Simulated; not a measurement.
# NS (Mononitrogen monosulfide) at UCAM-B3LYP/cc-pVTZ

What is the electronic atomisation energy of NS (Mononitrogen monosulfide) at UCAM-B3LYP/cc-pVTZ? 

The calculation is run with an electronic-structure code.

34 further runs of the same task are left out: 34 set aside as unsound or not needed.

### 1 Starting point

NS has 2 atoms, charge 0, and is taken as a doublet. SMILES: `[N]=S`. The shape is that of a PBE0-D4/def2-TZVP optimisation.

Bond lengths: N1–S2 1.486 Å.

### 2 The energy at UCAM-B3LYP/cc-pVTZ

in.yaml reads:

```yaml
crystal:
  periodic: [false, false, false]
  atoms:
    - {symbol: N, position_ang: [-0.000000, -0.000000, -0.011220]}
    - {symbol: S, position_ang: [0.000000, 0.000000, 1.474400]}
basis:
  gaussian:
    orbitals: cc-pVTZ
magnetization:
  spin_polarized: true
  initial_magnetization: 1
hamiltonian:
  xc: {name: CAM-B3LYP}
accuracy: high
output: {orbitals: {seedname: orbitals}}
```

Run with:

```
$ dft run in.yaml --threads 1 --pin off --max-ram 3480MiB --events-out events.jsonl --progress --plain --runs-dir runs
```

What it wrote:

```text
Warning: RAYON_NUM_THREADS=1 ignored (pool sized by the plan → 1); use --threads N
Functional definition: CAM-B3LYP
  name "CAM-B3LYP"
  parameter alpha = 0.19
  parameter beta = 0.46
  parameter omega = 0.33/bohr
  parameter ac = 0.81
  exchange = (1 - alpha - beta)*b88_x + beta*b88_x_sr(omega) + alpha*exact_x + beta*exact_x_lr(omega)
  correlation = (1 - ac)*vwn5_c + ac*lyp_c
899 factors; integrals over basis functions are off by at most 3.8e-9 eV
205 factors; integrals over basis functions are off by at most 1.8e-9 eV
mean field evaluation 1: about -12319.4788 eV, gradient 3.1e1 eV
mean field evaluation 2: about -12310.0017 eV, gradient 5.4e1 eV
mean field evaluation 4: about -12323.5675 eV, gradient 1.0e0 eV
mean field evaluation 8: about -12323.6646 eV, gradient 9.1e-2 eV
mean field evaluation 16: about -12323.6653 eV, gradient 1.7e-3 eV
mean field -12323.66529072 eV, -452.8863461537 hartree, gradient 2.8e-8 eV, S^2 0.758712; 0 other end points of the search recorded, 0 dependent functions left out
reference -12323.66530219 eV, -452.8863465750 hartree; 12, 11 occupied and 52, 53 virtual orbitals, 899 factors
Total energy: -12323.66530219 eV, -452.8863465750 hartree
```

Run time: 4.5 s. Hardware: 1 thread of Arm Neoverse V1, shared host; peak memory 0.17 GiB.

### 3 The N atom at the same level

run.yaml reads:

```yaml
crystal:
  periodic: [false, false, false]
  atoms:
    - {symbol: "N", position_ang: [0.000000, 0.000000, 0.000000]}
basis:
  gaussian:
    orbitals: cc-pVTZ
magnetization:
  spin_polarized: true
  initial_magnetization: 3
hamiltonian:
  xc: {name: CAM-B3LYP}
accuracy: high
```

Run the same way, it converges to -54.58038 Eh (log not shown).

### 4 The S atom, same level

input.yaml reads:

```yaml
crystal:
  periodic: [false, false, false]
  atoms:
    - {symbol: S, position_ang: [0.000000, 0.000000, 0.000000]}
basis:
  gaussian:
    orbitals: cc-pVTZ
accuracy: high
hamiltonian:
  xc: {name: CAM-B3LYP}
magnetization:
  spin_polarized: true
  initial_magnetization: 2
```

Run with:

```
$ dft run input.yaml --threads 1 --pin off --max-ram 3480MiB --events-out events.jsonl --progress --plain --runs-dir runs
```

What it wrote:

```text
Warning: RAYON_NUM_THREADS=1 ignored (pool sized by the plan → 1); use --threads N
[... 8 set-up lines as earlier in the session ...]
334 factors; integrals over basis functions are off by at most 2.5e-9 eV
124 factors; integrals over basis functions are off by at most 1.4e-9 eV
mean field evaluation 1: about -10833.6608 eV, gradient 3.8e0 eV
mean field evaluation 2: about -10833.7471 eV, gradient 9.5e-1 eV
mean field evaluation 4: about -10833.7531 eV, gradient 3.8e-1 eV
mean field evaluation 8: about -10833.7539 eV, gradient 1.7e-3 eV
mean field evaluation 16: about -10833.7539 eV, gradient 4.9e-9 eV
mean field -10833.75392654 eV, -398.1331134180 hartree, gradient 4.9e-9 eV, S^2 2.003721; 0 other end points of the search recorded, 0 dependent functions left out
reference -10833.75393695 eV, -398.1331138009 hartree; 9, 7 occupied and 25, 27 virtual orbitals, 334 factors
Total energy: -10833.75393695 eV, -398.1331138009 hartree
```

Wall time 1 s (1 thread of Arm Neoverse V1, shared host).

### 5 Summary of results

At UCAM-B3LYP/cc-pVTZ:

| quantity | value |
| --- | --- |
| molecule: total energy | -452.88635 Eh |
| molecule: HOMO energy (highest over α and β) | -7.64 eV |
| molecule: LUMO energy (lowest over α and β) | -2.24 eV |
| molecule: ⟨S²⟩ | 0.759 |
| N atom: total energy | -54.58038 Eh |
| N atom: ⟨S²⟩ | 3.753 |
| S atom: total energy | -398.13311 Eh |
| S atom: ⟨S²⟩ | 2.004 |
| electronic atomisation energy | 4.704 eV |

**Reading.** Taking the molecule apart into free atoms costs 4.70 eV (454 kJ/mol), before zero-point energy and without spin-orbit coupling.
